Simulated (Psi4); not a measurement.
# GaH2O2 (SMILES [OH][Ga][OH]) at USVWN5/def2-SVPD

Aim: the vertical electron affinity of GaH2O2 at USVWN5/def2-SVPD, from 2 runs. 

Program for the calculation: Psi4 1.11.

2 further runs of the same task are left out: 2 set aside as unsound or not needed.

### Step 1. The structure to begin with

GaH2O2: 5 atoms, total charge 0, spin state doublet. SMILES: `[OH][Ga][OH]`. Geometry: relaxed at PBE0-D4/def2-TZVP. This is one conformer, not always the lowest.

Bond lengths: O1–Ga2 1.804 Å, Ga2–O3 1.795 Å, O1–H4 0.960 Å, O3–H5 0.963 Å. Angles: O1–Ga2–O3 114.9°, Ga2–O1–H4 114.9°, Ga2–O3–H5 111.1°.

### Step 2. Energy and forces at USVWN5/def2-SVPD

gah2o2.in

```
memory 2200 MB

molecule geom {
  0 2
  O     -0.370600     0.021600    -1.274400
  Ga    -0.311700    -0.753800     0.353600
  O      0.618200     0.154900     1.591100
  H     -0.867400    -0.464600    -1.936500
  H      0.981500     0.968200     1.224700
  symmetry c1
}

set {
  basis                def2-SVPD
  reference            uks
  puream               true
  e_convergence        1e-09
  d_convergence        1e-08
  scf_type             pk
  dft_radial_points    99
  dft_spherical_points 590
  maxiter              100
}

E, wfn = gradient("scf", dft_functional={"name": "SVWN5", "x_functionals": {"LDA_X": {}}, "c_functionals": {"LDA_C_VWN": {}}}, return_wfn=True)
```

On the command line:

```sh
$ psi4 -i gah2o2.in -o gah2o2.out -n 1
```

gah2o2.out (excerpt; [...] marks lines left out):

```text
[...]
  Running in c1 symmetry.
[...]
  Nuclear repulsion =  182.431292115847441
[...]
  Multiplicity = 2
[...]
  Nalpha       = 25
  Nbeta        = 24
[...]
    Number of basis functions: 100
[...]
   @UKS iter   1: -2070.22818411569051   -1.54475e+00   2.66103e-02 ADIIS/DIIS
[...]
   @UKS iter  14: -2072.09074670264818   -5.00222e-12   9.58924e-09 DIIS
[...]
   @S^2 Observed:                7.511595931E-01
[...]
    Orbital Energies [Eh]
    ---------------------
    Alpha Occupied:
       1A   -370.200502     2A    -45.257594     3A    -40.170081
       4A    -40.168399     5A    -40.167058     6A    -18.628563
       7A    -18.617256     8A     -5.260942     9A     -3.610142
      10A     -3.605705    11A     -3.602117    12A     -0.896984
      13A     -0.887131    14A     -0.760007    15A     -0.759733
      16A     -0.757879    17A     -0.753199    18A     -0.748515
      19A     -0.472211    20A     -0.435298    21A     -0.346483
      22A     -0.308654    23A     -0.299871    24A     -0.275486
      25A     -0.209147
    Alpha Virtual:
[...]
  @UKS Final Energy: -2072.09074670264818
   => Energetics <=
    Nuclear Repulsion Energy =            182.4312921158474410
    One-Electron Energy =               -3254.8330181781802821
    Two-Electron Energy =                1089.1070172368495150
    DFT Exchange-Correlation Energy =     -88.7960378771649061
    Empirical Dispersion Energy =           0.0000000000000000
    VV10 Nonlocal Energy =                  0.0000000000000000
    Total Energy =                      -2072.0907467026481754
[...]
 Multipole Moments:
 ------------------------------------------------------------------------------------
     Multipole            Electronic (a.u.)      Nuclear  (a.u.)        Total (a.u.)
 ------------------------------------------------------------------------------------
 L = 1.  Multiply by 2.5417464519 to convert [e a0] to [Debye]
 Dipole X            :         -1.7203479            1.3598250           -0.3605230
 Dipole Y            :         -3.5433905            3.2045837           -0.3388068
 Dipole Z            :          1.1749965           -1.6796047           -0.5046082
 Magnitude           :                                                    0.7066798
[...]
  -Total Gradient:
     Atom            X                  Y                   Z
    ------   -----------------  -----------------  -----------------
       1       -0.007559388328    -0.006748967373    -0.011272900656
       2       -0.000250501240    -0.000014629882    -0.000739273866
       3        0.006046295885     0.012887111881    -0.004924273152
       4        0.007774367248     0.006998833780     0.011478577111
       5       -0.006029780971    -0.013132272754     0.005416655742
[...]
```

Wall time 14 s (1 thread of Intel Xeon 6975P-C (Granite Rapids), shared host); peak memory 0.59 GiB.

### Step 3. The singlet anion: a single-point energy at SVWN5/def2-SVPD

job.dat

```
memory 2200 MB

molecule m {
  -1 1
  O
  Ga 1 1.804189
  O 2 1.794953 1 114.92572
  H 1 0.959988 2 114.93381 3 179.95981
  H 3 0.963168 2 111.13841 1 0.04549
  symmetry c1
  no_reorient
  no_com
}

set basis def2-SVPD
set puream true
set e_convergence 1e-09
set d_convergence 1e-08
set scf_type pk
set dft_radial_points 99
set dft_spherical_points 590

E, wfn = energy("scf", dft_functional={"name": "SVWN5", "x_functionals": {"LDA_X": {}}, "c_functionals": {"LDA_C_VWN": {}}}, return_wfn=True)
oeprop(wfn, "MULLIKEN_CHARGES", "DIPOLE", "QUADRUPOLE")
```

On the command line:

```sh
$ psi4 -i job.dat -o job.out -n 1
```

job.out (excerpt; [...] marks lines left out):

```text
[...]
  Running in c1 symmetry.
[...]
  Nuclear repulsion =  182.431293600732971
[...]
  Multiplicity = 1
[...]
  Nalpha       = 25
  Nbeta        = 25
[...]
    Number of basis functions: 100
[...]
   @RKS iter   1: -2069.96627214098180   -1.28284e+00   2.76059e-02 ADIIS/DIIS
[...]
   @RKS iter  14: -2072.15866289094083   -4.09273e-12   4.20130e-09 DIIS
[...]
  @RKS Final Energy: -2072.15866289094083
   => Energetics <=
    Nuclear Repulsion Energy =            182.4312936007329711
    One-Electron Energy =               -3266.3388405049286121
    Two-Electron Energy =                1100.7558216854667990
    DFT Exchange-Correlation Energy =     -89.0069376722119756
    Empirical Dispersion Energy =           0.0000000000000000
    VV10 Nonlocal Energy =                  0.0000000000000000
    Total Energy =                      -2072.1586628909408319
[...]
 Multipole Moments:
 ------------------------------------------------------------------------------------
     Multipole            Electronic (a.u.)      Nuclear  (a.u.)        Total (a.u.)
 ------------------------------------------------------------------------------------
 L = 1.  Multiply by 2.5417464519 to convert [e a0] to [Debye]
 Dipole X            :          0.0001048            0.0001009            0.0002057
 Dipole Y            :          2.4415193           -2.6126430           -0.1711237
 Dipole Z            :          2.2481512           -2.8484463           -0.6002951
 Magnitude           :                                                    0.6242095
 L = 2.  Multiply by 1.3450342976 to convert [e a0^2] to [Debye ang]
 Quadrupole XX       :        -26.7322917            0.0000031          -26.7322886
 Quadrupole XY       :          0.0051405           -0.0077080           -0.0025675
[...]
  Mulliken Charges: (a.u.)
   Center  Symbol    Alpha    Beta     Spin     Total
       1     O     4.30062  4.30062  0.00000 -0.60124
       2    GA    15.59503 15.59503  0.00000 -0.19007
       3     O     4.22411  4.22411  0.00000 -0.44823
       4     H     0.43777  0.43777  0.00000  0.12447
       5     H     0.44247  0.44247  0.00000  0.11507
   Total alpha = 25.00000, Total beta = 25.00000, Total charge = -1.00000
    Psi4 run time: 0:00:06.22
```

It took 7.2 s on 1 thread of Intel Xeon 6975P-C (Granite Rapids), shared host; peak memory 0.59 GiB.

### Step 4. Outcome

At USVWN5/def2-SVPD:

```
                                                            quantity           value
                                        doublet GaH2O2: total energy  -2072.09075 Eh
                                       doublet GaH2O2: dipole moment          1.80 D
                  doublet GaH2O2: HOMO energy (highest over α and β)        -5.69 eV
                   doublet GaH2O2: LUMO energy (lowest over α and β)        -4.72 eV
                                                doublet GaH2O2: ⟨S²⟩           0.751
                            doublet GaH2O2: largest force on an atom      0.799 eV/Å
                                         singlet anion: total energy  -2072.15866 Eh
                                          singlet anion: HOMO energy         0.81 eV
                                          singlet anion: LUMO energy         3.67 eV
singlet anion: HOMO–LUMO gap (to an unbound level, set by the basis)         2.87 eV
                   vertical electron affinity (to the singlet anion)        1.848 eV
```

**Reading.** At fixed nuclei the extra electron is bound by 1.85 eV (43 kcal/mol). The largest force (doublet GaH2O2) is 0.80 eV/Å: the shape isn't a stationary point for this species at this level. The HOMO (singlet anion) lies at positive energy, 0.81 eV, as semi-local functionals often give for anions; only total energies tell whether the electron is bound.
